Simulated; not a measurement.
# Na2Os: one candidate structure

Aim: relax Na2Os from this start, MgGa2 type (P6_3/mmc, No. 194), and see where it ends.

Program: an electronic-structure code. Level of theory: DFT PBE, scalar-relativistic, plane waves, PAW. These are calculated values, not measurements.

1 further run of the same task is left out (for a known fault of the program).

## (1) The structure to begin with

The structure is hexagonal, space group P6_3/mmc (No. 194). The conventional cell has a = 4.341 Å, b = 4.341 Å, c = 6.978 Å, α = 90.00°, β = 90.00°, γ = 120.00°. Na (site symmetry 3m) has 4 Na at 2.60 to 2.79 Å and 3 Os at 2.87 Å as nearest neighbours. Around Os (site symmetry -6m2) lie 12 Na at 2.87 to 3.27 Å.

As a file:

```
CELL_PARAMETERS angstrom
4.34054 0.00000 0.00000
-2.17027 3.75902 0.00000
0.00000 0.00000 6.97805
ATOMIC_POSITIONS crystal
Na 0.33333 0.66667 0.45000
Na 0.66667 0.33333 0.95000
Na 0.33333 0.66667 0.05000
Na 0.66667 0.33333 0.55000
Os 0.00000 0.00000 0.25000
Os 0.00000 0.00000 0.75000
```

This is candidate A: MgGa2 type (P6_3/mmc, No. 194).

## (2) Probe: one point at the start (candidate A)

The input, input.yaml:

```yaml
crystal:
  lattice:
    - [4.3405408739, 0.0, 0.0]
    - [-2.170270437, 3.759018663, 0.0]
    - [0.0, 0.0, 6.9780454367]
  atoms:
    - { symbol: Na, position: [0.3333333333, 0.6666666667, 0.45] }
    - { symbol: Na, position: [0.6666666667, 0.3333333333, 0.95] }
    - { symbol: Na, position: [0.3333333333, 0.6666666667, 0.05] }
    - { symbol: Na, position: [0.6666666667, 0.3333333333, 0.55] }
    - { symbol: Os, position: [0.0, 0.0, 0.25] }
    - { symbol: Os, position: [0.0, 0.0, 0.75] }
basis:
  ecutwfc: 420
kpoints:
  mp_grid: { grid: [6, 6, 4] }
hamiltonian:
  xc: pbe
scf:
  occupations: { method: gaussian, width: 0.1 }
  lower_state_search: "off"
output:
  forces: true
  stress: true
  eigenvalues: true
```

Run with:

```bash
$ dft run input.yaml --threads 1 --pin off --max-ram 2560MiB --backend cpu --events-out ev --progress --plain --runs-dir out
```

What it wrote, cut to the lines that bear on the results:

```text
[...]
SCF converged after 7 iterations
Free energy (F): -28704.404281 eV
[...]
E sigma→0 (E₀):  -28704.361814 eV
Entropy (-TS):   -0.084934 eV (-14.156 meV/atom)
Fermi energy:    8.431269 eV
[...]
--- Forces (eV/Å), atoms counted from 1 ---
  atom   1  Na    -0.00000000     0.00000000     0.64157063
  atom   2  Na     0.00000000    -0.00000000     0.64157063
  atom   3  Na    -0.00000000     0.00000000    -0.64157063
  atom   4  Na     0.00000000    -0.00000000    -0.64157063
  atom   5  Os     0.00000000     0.00000000     0.00000000
  atom   6  Os    -0.00000000    -0.00000000     0.00000000
[...]
--- Stress (GPa, compression-positive) ---
        8.765952       0.000000       0.000000
        0.000000       8.765952       0.000000
        0.000000       0.000000      -7.278042
  P = ⅓ Tr σ = 3.4180 GPa (34.180 kbar)
--- Band table (eV; the first three rows and the last of 21) ---
[...]
```

Run time: 2.1 s. Hardware: 1 thread of Intel Xeon 6975P-C (Granite Rapids), shared host; peak memory 0.43 GiB.

The probe gives pressure 3.4 GPa, largest force 0.64 eV/Å, gap on this mesh none (metal). With stress or forces this large, a rough relaxation on a coarse mesh goes ahead of the careful one.

## (3) A loose first relaxation (candidate A)

input.yaml, as its differences from that of step 2:

```diff
@@ -25 +25,6 @@
   eigenvalues: true
+relax:
+  adjacent_minimum: "off"
+  f_tol: 0.04
+  max_steps: 70
+  cell: { stress_tol: 0.4 }
```

Run with:

```bash
$ dft run input.yaml --threads 1 --pin off --max-ram 2560MiB --backend cpu --events-out ev --progress --plain --runs-dir out
```

What it wrote:

```text
Warning: RAYON_NUM_THREADS=1 ignored (pool sized by the plan → 1); use --threads N
Engine: dft, x86_64-unknown-linux-gnu
Pseudopotentials: kind: paw
Pseudopotential: Na, paw, valence charge 9, recommended cutoff 420 eV (normal), Na.paw
Pseudopotential: Os, paw, valence charge 16, recommended cutoff 420 eV (normal), Os.paw
Functional definition: PBE
  parameter kappa = 0.804
  parameter beta = 0.06672455060314922
  exchange = pbe_x(kappa = kappa, mu = beta*pi^2/3)
  correlation = pbe_c(beta = beta)
Crystal: 6 atoms, lattice volume = 113.855 Å³
Basis set: ecut = 420 eV, 2237 PW (Γ), exchange–correlation on 60×60×96 points (8 copies of the dense FFT grid, shifted against one another)
Bands: 41, of which v1, the nominal top of the filled ones, is band 34 counted from 1 (33 counted from 0)
Symmetry: 24 space group operations
Space group: P63/mmc (ITA 194), of the structure as read, at distance tolerance 4.8e-5 Å
k-points: 21 of 144
Non-local potential: Na, projectors of the file, l = 0: 3, l = 1: 2, l = 2: 1
Non-local potential: Os, projectors of the file, l = 0: 3, l = 1: 2, l = 2: 2, l = 3: 1
PAW form: soft (Blöchl's): semilocal exchange-correlation on the pseudo side does not see the compensation charge
PAW one-centre angular grid: Na, 110 points (default); XC on 64 Gauss nodes
PAW one-centre angular grid: Os, 590 points (default); XC on 64 Gauss nodes
Initial density: superposition of atomic densities (neutral atoms: chi_scale 0, normalization atom), corrected by the library's trained network
Initial wavefunctions: pseudopotential atomic-orbital guess
Functional: x = pbe(κ = 0.804, μ = 0.2195149727645171), c = pbe(β = 0.06672455060314922)
SCF iter   1: F=—  HF=-28704.425178 eV  |F-HF|=—  |Δ(HF+E_count)|=         —  Δρ=1.08e-2  dr2=1.41e-1  ethr=1.77e-3  ⟨swp⟩=5.8  Hψ=2807  notcnv=0  defer=3
preconditioner: auto → Kerker (q_TF=auto, 2.504 Å⁻¹)  [metal: Δε(μ)=0.002 eV  Ē_g=3.740 eV  σ=0.100 eV  W_gap=0.01  n_scr=34 (ndim 8)  ℏωp=15.6 eV  f_vac=0.000  D(μ)=17.79/eV (n_scr^D=286)]
SCF iter   2: F=—  HF=-28704.406471 eV  |F-HF|=—  |Δ(HF+E_count)|=   1.87e-2  Δρ=3.16e-3  dr2=1.64e-2  ethr=2.07e-4  ⟨swp⟩=1.0  Hψ=1030  notcnv=0  defer=3
SCF iter   3: F=—  HF=-28704.405140 eV  |F-HF|=—  |Δ(HF+E_count)|=   1.33e-3  Δρ=1.40e-3  dr2=4.76e-3  ethr=2.42e-5  ⟨swp⟩=1.5  Hψ=868  notcnv=0  defer=3
SCF iter   4: F=—  HF=-28704.404397 eV  |F-HF|=—  |Δ(HF+E_count)|=   7.43e-4  Δρ=4.02e-4  dr2=4.10e-4  ethr=7.00e-6  ⟨swp⟩=2.0  Hψ=999  notcnv=0  defer=3
SCF iter   5: F=—  HF=-28704.404278 eV  |F-HF|=—  |Δ(HF+E_count)|=   1.19e-4  Δρ=1.05e-4  dr2=1.22e-5  ethr=6.03e-7  ⟨swp⟩=2.0  Hψ=1038  notcnv=0  defer=3
SCF iter   6: F=—  HF=-28704.404281 eV  |F-HF|=—  |Δ(HF+E_count)|=   3.46e-6  Δρ=3.06e-5  dr2=8.60e-7  ethr=1.80e-8  ⟨swp⟩=2.8  Hψ=1523  notcnv=0  defer=3
SCF iter   7: F=-28704.404281 eV  HF=-28704.404281 eV  |F-HF|=1.39e-9  |Δ(HF+E_count)|=   3.87e-8  Δρ=9.40e-6  dr2=8.04e-8  ethr=1.47e-10  ⟨swp⟩=7.6  Hψ=3599  notcnv=0
SCF 1 converged in 7 iterations: F = -28704.404281 eV  dr2 = 8.04e-8
relax step   1: F+E_penalty+E_count = -28704.40428129 eV  Δ(F+E_penalty+E_count) = +0.000e0 eV  max|allowed force component| = 6.416e-1 eV/Å  Δτ_max = 0.0000 Å  P = +3.418 GPa  Ω = 113.855 Å³  (7 SCF iters, dr2 threshold 1.00e-7 eV, accepted)
Crystal: 6 atoms, lattice volume = 116.121 Å³
Basis set: ecut = 420 eV, 2273 PW (Γ), exchange–correlation on 60×60×96 points (8 copies of the dense FFT grid, shifted against one another)
Initial density: handed on by an earlier stage of this run
Initial wavefunctions: those handed on with the density
iter 1 solved again at ethr=4.71e-4 eV; its pass at ethr=3.10e-3 eV (dr2=3.20e-1 eV) is discarded
SCF iter   1: F=—  HF=-28705.454947 eV  |F-HF|=—  |Δ(HF+E_count)|=         —  Δρ=2.12e-2  dr2=3.19e-1  ethr=4.71e-4  ⟨swp⟩=1.1  Hψ=4404  notcnv=0
preconditioner: auto → Kerker (q_TF=auto, 2.496 Å⁻¹)  [metal: Δε(μ)=0.029 eV  Ē_g=3.730 eV  σ=0.100 eV  W_gap=0.16  n_scr=34 (ndim 8)  ℏωp=15.4 eV  f_vac=0.000  D(μ)=14.80/eV (n_scr^D=220)]
SCF iter   2: F=—  HF=-28705.394234 eV  |F-HF|=—  |Δ(HF+E_count)|=   6.07e-2  Δρ=6.57e-3  dr2=3.07e-2  ethr=4.69e-4  ⟨swp⟩=1.2  Hψ=865  notcnv=0
SCF iter   3: F=—  HF=-28705.388809 eV  |F-HF|=—  |Δ(HF+E_count)|=   5.42e-3  Δρ=2.78e-3  dr2=7.66e-3  ethr=4.51e-5  ⟨swp⟩=1.0  Hψ=862  notcnv=0
SCF iter   4: F=—  HF=-28705.387084 eV  |F-HF|=—  |Δ(HF+E_count)|=   1.73e-3  Δρ=4.44e-4  dr2=2.80e-4  ethr=1.13e-5  ⟨swp⟩=2.6  Hψ=1276  notcnv=0
SCF iter   5: F=—  HF=-28705.387029 eV  |F-HF|=—  |Δ(HF+E_count)|=   5.43e-5  Δρ=1.19e-4  dr2=2.00e-5  ethr=4.11e-7  ⟨swp⟩=2.1  Hψ=1114  notcnv=0
SCF iter   6: F=—  HF=-28705.387029 eV  |F-HF|=—  |Δ(HF+E_count)|=   2.74e-7  Δρ=5.33e-5  dr2=2.70e-6  ethr=2.94e-8  ⟨swp⟩=2.0  Hψ=1457  notcnv=0
SCF iter   7: F=-28705.387029 eV  HF=-28705.387029 eV  |F-HF|=1.07e-7  |Δ(HF+E_count)|=   2.90e-7  Δρ=1.65e-5  dr2=2.74e-7  ethr=8.82e-10  ⟨swp⟩=5.8  Hψ=3419  notcnv=0
SCF 2 converged in 7 iterations: F = -28705.387029 eV  dr2 = 2.74e-7
relax step   2: F+E_penalty+E_count = -28705.38702893 eV  Δ(F+E_penalty+E_count) = -9.827e-1 eV  max|allowed force component| = 4.898e-1 eV/Å  Δτ_max = 0.0816 Å  P = +0.964 GPa  Ω = 116.121 Å³  energy of the carried Pulay correction = -2.345e-4 eV  (7 SCF iters, dr2 threshold 6.00e-7 eV, accepted)
Crystal: 6 atoms, lattice volume = 115.194 Å³
Basis set: ecut = 420 eV, 2235 PW (Γ), exchange–correlation on 60×60×96 points (8 copies of the dense FFT grid, shifted against one another)
iter 1 solved again at ethr=2.73e-4 eV; its pass at ethr=3.10e-3 eV (dr2=1.86e-1 eV) is discarded
SCF iter   1: F=—  HF=-28706.381277 eV  |F-HF|=—  |Δ(HF+E_count)|=         —  Δρ=1.55e-2  dr2=1.85e-1  ethr=2.73e-4  ⟨swp⟩=1.1  Hψ=4371  notcnv=0
preconditioner: auto → Kerker (q_TF=auto, 2.499 Å⁻¹)  [metal: Δε(μ)=0.004 eV  Ē_g=3.896 eV  σ=0.100 eV  W_gap=0.02  n_scr=22 (ndim 8)  ℏωp=15.5 eV  f_vac=0.000  D(μ)=10.50/eV (n_scr^D=122)]
SCF iter   2: F=—  HF=-28706.340195 eV  |F-HF|=—  |Δ(HF+E_count)|=   4.11e-2  Δρ=4.51e-3  dr2=2.18e-2  ethr=2.71e-4  ⟨swp⟩=1.0  Hψ=861  notcnv=0
SCF iter   3: F=—  HF=-28706.336298 eV  |F-HF|=—  |Δ(HF+E_count)|=   3.90e-3  Δρ=1.61e-3  dr2=3.50e-3  ethr=3.21e-5  ⟨swp⟩=1.5  Hψ=879  notcnv=0
SCF iter   4: F=—  HF=-28706.335579 eV  |F-HF|=—  |Δ(HF+E_count)|=   7.19e-4  Δρ=3.11e-4  dr2=1.77e-4  ethr=5.14e-6  ⟨swp⟩=2.0  Hψ=1040  notcnv=0
SCF iter   5: F=—  HF=-28706.335506 eV  |F-HF|=—  |Δ(HF+E_count)|=   7.24e-5  Δρ=2.27e-4  dr2=4.95e-5  ethr=2.60e-7  ⟨swp⟩=2.8  Hψ=1515  notcnv=0
SCF iter   6: F=—  HF=-28706.335498 eV  |F-HF|=—  |Δ(HF+E_count)|=   7.98e-6  Δρ=3.22e-5  dr2=1.45e-6  ethr=7.28e-8  ⟨swp⟩=1.0  Hψ=861  notcnv=0
SCF iter   7: F=-28706.335499 eV  HF=-28706.335499 eV  |F-HF|=2.28e-8  |Δ(HF+E_count)|=   1.30e-7  Δρ=1.11e-5  dr2=1.01e-7  ethr=8.82e-10  ⟨swp⟩=5.5  Hψ=3097  notcnv=0
SCF 3 converged in 7 iterations: F = -28706.335499 eV  dr2 = 1.01e-7
relax step   3: F+E_penalty+E_count = -28706.33549856 eV  Δ(F+E_penalty+E_count) = -9.485e-1 eV  max|allowed force component| = 4.782e-1 eV/Å  Δτ_max = 0.0514 Å  P = -0.085 GPa  Ω = 115.194 Å³  energy of the carried Pulay correction = -1.392e-4 eV  (7 SCF iters, dr2 threshold 6.00e-7 eV, accepted)
[... from here on, the SCF cycles and remarks between the steps are left out ...]
relax step   4: F+E_penalty+E_count = -28707.35318283 eV  Δ(F+E_penalty+E_count) = -1.018e0 eV  max|allowed force component| = 4.897e-1 eV/Å  Δτ_max = 0.0409 Å  P = -0.675 GPa  Ω = 113.370 Å³  energy of the carried Pulay correction = +5.082e-5 eV  (6 SCF iters, dr2 threshold 6.00e-7 eV, accepted)
relax step   5: F+E_penalty+E_count = -28708.35794827 eV  Δ(F+E_penalty+E_count) = -1.005e0 eV  max|allowed force component| = 4.971e-1 eV/Å  Δτ_max = 0.0348 Å  P = -0.386 GPa  Ω = 110.486 Å³  energy of the carried Pulay correction = +3.575e-4 eV  (7 SCF iters, dr2 threshold 6.00e-7 eV, accepted)
relax step   6: F+E_penalty+E_count = -28709.16556292 eV  Δ(F+E_penalty+E_count) = -8.076e-1 eV  max|allowed force component| = 4.851e-1 eV/Å  Δτ_max = 0.0316 Å  P = +1.561 GPa  Ω = 106.935 Å³  energy of the carried Pulay correction = +7.460e-4 eV  (6 SCF iters, dr2 threshold 6.00e-7 eV, accepted)
relax step   7: F+E_penalty+E_count = -28709.68069786 eV  Δ(F+E_penalty+E_count) = -5.151e-1 eV  max|allowed force component| = 1.296e-1 eV/Å  Δτ_max = 0.0855 Å  P = +2.346 GPa  Ω = 108.167 Å³  energy of the carried Pulay correction = +6.097e-4 eV  (6 SCF iters, dr2 threshold 6.00e-7 eV, accepted)
relax step   8: F+E_penalty+E_count = -28709.70050004 eV  Δ(F+E_penalty+E_count) = -1.980e-2 eV  max|allowed force component| = 6.242e-3 eV/Å  Δτ_max = 0.0243 Å  P = -1.091 GPa  Ω = 112.768 Å³  energy of the carried Pulay correction = +1.141e-4 eV  (6 SCF iters, dr2 threshold 6.00e-7 eV, accepted)
relax step   9: F+E_penalty+E_count = -28709.70623552 eV  Δ(F+E_penalty+E_count) = -5.735e-3 eV  max|allowed force component| = 2.451e-3 eV/Å  Δτ_max = 0.0016 Å  P = +0.007 GPa  Ω = 111.143 Å³  energy of the carried Pulay correction = +2.868e-4 eV  (6 SCF iters, dr2 threshold 6.00e-7 eV, accepted)
relax step  10: F+E_penalty+E_count = -28709.79344761 eV  Δ(F+E_penalty+E_count) = -8.721e-2 eV  max|allowed force component| = 2.454e-3 eV/Å  Δτ_max = 0.0000 Å  P = +1.440 GPa  Ω = 111.143 Å³  stress off target by 2.13e0 GPa  SCF on the basis re-selected at this cell (its energy is not comparable with the rows above)  (6 SCF iters)
relax step  11: F+E_penalty+E_count = -28709.81564271 eV  Δ(F+E_penalty+E_count) = -2.220e-2 eV  max|allowed force component| = 5.258e-4 eV/Å  Δτ_max = 0.0006 Å  P = +0.481 GPa  Ω = 113.504 Å³  energy of the carried Pulay correction = -2.445e-4 eV  (6 SCF iters, dr2 threshold 6.00e-7 eV, accepted)
relax step  12: F+E_penalty+E_count = -28709.81821932 eV  Δ(F+E_penalty+E_count) = -2.577e-3 eV  max|allowed force component| = 2.773e-4 eV/Å  Δτ_max = 0.0001 Å  P = +0.011 GPa  Ω = 114.713 Å³  energy of the carried Pulay correction = -3.711e-4 eV  (6 SCF iters, dr2 threshold 6.00e-7 eV, accepted)
iter 1 solved again at ethr=1.54e-7 eV; its pass at ethr=3.10e-3 eV (dr2=1.05e-4 eV) is discarded
SCF iter   1: F=—  HF=-28709.816091 eV  |F-HF|=—  |Δ(HF+E_count)|=         —  Δρ=4.75e-4  dr2=7.70e-6  ethr=1.54e-7  ⟨swp⟩=3.0  Hψ=4784  notcnv=0
preconditioner: auto → Kerker (q_TF=auto, 2.501 Å⁻¹)  [metal: Δε(μ)=0.014 eV  Ē_g=4.747 eV  σ=0.100 eV  W_gap=0.08  n_scr=26 (ndim 8)  ℏωp=15.5 eV  f_vac=0.000  D(μ)=7.82/eV (n_scr^D=82)]
SCF iter   2: F=—  HF=-28709.817902 eV  |F-HF|=—  |Δ(HF+E_count)|=   1.81e-3  Δρ=2.41e-4  dr2=1.49e-6  ethr=1.13e-8  ⟨swp⟩=2.0  Hψ=1324  notcnv=0
SCF iter   3: F=—  HF=-28709.818530 eV  |F-HF|=—  |Δ(HF+E_count)|=   6.28e-4  Δρ=3.94e-5  dr2=1.05e-7  ethr=2.19e-9  ⟨swp⟩=2.0  Hψ=1267  notcnv=0
SCF iter   4: F=—  HF=-28709.818547 eV  |F-HF|=—  |Δ(HF+E_count)|=   1.70e-5  Δρ=3.55e-6  dr2=2.25e-8  ethr=1.55e-10  ⟨swp⟩=2.0  Hψ=1262  notcnv=0
SCF iter   5: F=—  HF=-28709.818547 eV  |F-HF|=—  |Δ(HF+E_count)|=   6.09e-8  Δρ=1.16e-6  dr2=4.52e-9  ethr=3.30e-11  ⟨swp⟩=2.0  Hψ=961  notcnv=0
SCF iter   6: F=-28709.818547 eV  HF=-28709.818547 eV  |F-HF|=5.17e-10  |Δ(HF+E_count)|=  4.62e-10  Δρ=4.65e-7  dr2=7.51e-10  ethr=5.65e-12  ⟨swp⟩=3.5  Hψ=2360  notcnv=0
SCF 13 converged in 6 iterations: F = -28709.818547 eV  dr2 = 7.51e-10
relax step  13: F+E_penalty+E_count = -28709.81854672 eV  Δ(F+E_penalty+E_count) = -3.274e-4 eV  max|allowed force component| = 2.776e-4 eV/Å  Δτ_max = 0.0000 Å  P = +0.008 GPa  Ω = 114.713 Å³  stress off target by 1.88e-2 GPa  SCF on the basis re-selected at this cell (its energy is not comparable with the rows above)  (6 SCF iters)
basis re-selected at this cell: Δ(F+E_penalty+E_count) = -3.274e-4 eV, ΔP = -0.003 GPa vs the last step (what re-selecting the basis moved, of the pressure what is left beyond the Pulay correction that the steps carried, after the strain that the cell walked since its last selection, with what the two solves' SCF thresholds leave and, on support functions, any second-order correction that the steps lacked; it is no measure of the basis error at this ecutwfc). This SCF's stress stands 1.88e-2 GPa from its target on what of the cell is left free (relax.cell.stress_tol is 4.00e-1 GPa) and its largest allowed force component is 2.78e-4 eV/Å (relax.f_tol is 4.00e-2 eV/Å): within both
SCF converged after 6 iterations
Free energy (F): -28709.818547 eV
Harris-Foulkes:  -28709.818547 eV  (|F-HF|=5.17e-10)
Internal energy: -28709.779476 eV  (E = F + TS)
E sigma→0 (E₀):  -28709.799011 eV
Entropy (-TS):   -0.039071 eV (-6.512 meV/atom)
Fermi energy:    8.736847 eV
--- Per-component energies (eV) ---
  E_band       = -1310.872782
  E_kinetic    = 1606.041409
  E_local      = -7742.563359  (includes V_loc(G=0)·N_el)
  E_nonlocal   = 460.316769
  E_hartree    = 2853.143629
  E_xc         = -686.111138
  E_vxc        = -763.936135  (∫ρ·V_xc dr)
  E_paw        = -19075.565562  (= ΣΔE_a)
  E_vpaw       = -577.019098  (= ΣTr[D̂ρ^β])
  E_aug_tail   = -0.000245  (compensation charges beyond the density's cutoff)
  E_ewald      = -6125.040981
  E_smearing   = -0.039071  (= −TS)
  E_closure    = -0.000000  (closes the sum)
  Σ components = -28709.818547   (vs F -28709.818547, Δ=0.00e0)
--- Forces (eV/Å), atoms counted from 1 ---
  atom   1  Na     0.00000000     0.00000000     0.00027763
  atom   2  Na    -0.00000000    -0.00000000     0.00027763
  atom   3  Na     0.00000000     0.00000000    -0.00027763
  atom   4  Na    -0.00000000    -0.00000000    -0.00027763
  atom   5  Os     0.00000000     0.00000000    -0.00000000
  atom   6  Os    -0.00000000    -0.00000000     0.00000000
  max |Σ_I F_I| component: 4.63e-18 eV/Å
--- Stress (GPa, compression-positive) ---
        0.002222      -0.000000      -0.000000
       -0.000000       0.002222      -0.000000
       -0.000000      -0.000000       0.018781
  P = ⅓ Tr σ = 0.0077 GPa (0.077 kbar)
--- Band table (eV; the first three rows and the last of 21) ---
  k-point 0: bands = ["-76.4301", "-76.3303", "-43.3880", "-43.3685", "-43.3005", "-43.2832", "-36.8084", "-35.6913", "-35.6913", "-35.5628", "-35.5514", "-35.5514", "-15.7176", "-15.6720", "-15.3202", "-15.3202", "-15.2167", "-15.2167", "-15.2049", "-15.2049", "-15.1225", "-15.1225", "-15.0664", "-15.0515", "2.6704", "4.8118", "5.6264", "5.6264", "7.1446", "7.1446", "7.9497", "8.7170", "8.7170", "10.6023", "10.9142", "10.9142", "10.9511", "10.9511", "13.9110", "14.4320", "14.4320"]
  k-point 1: bands = ["-76.4155", "-76.3450", "-43.3753", "-43.3561", "-43.3134", "-43.2958", "-36.6357", "-35.7557", "-35.6710", "-35.6710", "-35.5722", "-35.5722", "-15.6250", "-15.5834", "-15.3051", "-15.3051", "-15.2320", "-15.2320", "-15.1929", "-15.1929", "-15.1647", "-15.1447", "-15.1347", "-15.1347", "3.4350", "5.3712", "6.0756", "6.0756", "6.8468", "7.3364", "7.3364", "8.4382", "8.4382", "9.0998", "9.0998", "9.9356", "12.5354", "12.5354", "14.2063", "14.6314", "14.6314"]
  k-point 2: bands = ["-76.3803", "-76.3803", "-43.3444", "-43.3444", "-43.3261", "-43.3261", "-36.2057", "-36.2057", "-35.6218", "-35.6218", "-35.6218", "-35.6218", "-15.3976", "-15.3976", "-15.3664", "-15.3664", "-15.2686", "-15.2686", "-15.2686", "-15.2686", "-15.1639", "-15.1639", "-15.1639", "-15.1639", "5.0970", "5.0970", "7.3147", "7.3147", "7.3303", "7.3303", "7.3303", "7.3303", "7.8452", "7.8452", "7.8452", "7.8452", "14.0619", "14.0619", "14.0619", "14.0619", "15.0614"]
  k-point 20: bands = ["-76.3803", "-76.3803", "-43.3353", "-43.3353", "-43.3352", "-43.3352", "-36.2057", "-36.2057", "-35.6219", "-35.6219", "-35.6219", "-35.6219", "-15.3822", "-15.3822", "-15.3821", "-15.3821", "-15.2847", "-15.2847", "-15.2163", "-15.2163", "-15.2163", "-15.2163", "-15.1487", "-15.1487", "6.4403", "6.4403", "6.8360", "6.8360", "6.8360", "6.8360", "7.5498", "7.5498", "8.0322", "8.0322", "8.0322", "8.0322", "10.6511", "10.6511", "10.6512", "10.6512", "15.7739"]
--- Relaxed structure (11 steps of the walk, 11 accepted, 2 SCFs on fresh bases) ---
  F+E_penalty+E_count = -28709.81854672 eV   max|allowed force component| = 2.776e-4 eV/Å   (the final SCF, on the basis selected at the relaxed cell)
  cell:  # Å, volume = 114.7126 Å³
    - [5.160134795163301, 3.431827960595255e-11, 0.0]
    - [-2.5800673976113706, 4.46880781954627, 0.0]
    - [0.0, 0.0, 4.974603836538595]
  atoms:
    - { symbol: Na, position: [0.3333333333333333, 0.6666666666666667, 0.4999927180943376] }
    - { symbol: Na, position: [0.6666666666666666, 0.33333333333333337, 0.9999927180943377] }
    - { symbol: Na, position: [0.3333333333333333, 0.6666666666666667, 7.281905662492215e-6] }
    - { symbol: Na, position: [0.6666666666666666, 0.33333333333333337, 0.5000072819056626] }
    - { symbol: Os, position: [-3.7284964888843854e-34, -4.894891087530722e-34, 0.25] }
    - { symbol: Os, position: [3.559754929150701e-34, 6.067245522095568e-34, 0.7500000000000001] }
```

It took 32 s on 1 thread of Intel Xeon 6975P-C (Granite Rapids), shared host; peak memory 0.46 GiB.

The steps of the relaxation:

```
step  E - E(step 1) (eV/cell)  largest force component (eV/Å)  pressure (GPa)  volume (Å³)
   1                   0.0000                          0.6416            3.42       113.86
   2                  -0.9827                          0.4898            0.96       116.12
   3                  -1.9312                          0.4782           -0.09       115.19
   4                  -2.9489                          0.4897           -0.68       113.37
   5                  -3.9537                          0.4971           -0.39       110.49
   6                  -4.7613                          0.4851            1.56       106.93
   7                  -5.2764                          0.1296            2.35       108.17
   8                  -5.2962                          0.0062           -1.09       112.77
   9                  -5.3020                          0.0025            0.01       111.14
  10                  -5.3892                          0.0025            1.44       111.14
  11                  -5.4114                          0.0005            0.48       113.50
  12                  -5.4139                          0.0003            0.01       114.71
  13                  -5.4143                          0.0003            0.01       114.71
```

Step 1 is the start. Steps 10, 13 each repeat the geometry before them on a plane-wave basis chosen anew, so the energy can jump there without any move.

|  | before | after | change |
| --- | --- | --- | --- |
| a (Å) | 4.341 | 5.160 | +18.9 % |
| b (Å) | 4.341 | 5.160 | +18.9 % |
| c (Å) | 6.978 | 4.975 | -28.7 % |
| volume (Å³/atom) | 18.98 | 19.12 | +0.8 % |
| shortest distance (Å) | 2.601 | 2.487 | -4.4 % |
| space group (0.01 Å) | P6_3/mmc | P6/mmm | changed |

(Continued in part 2 of 2.)
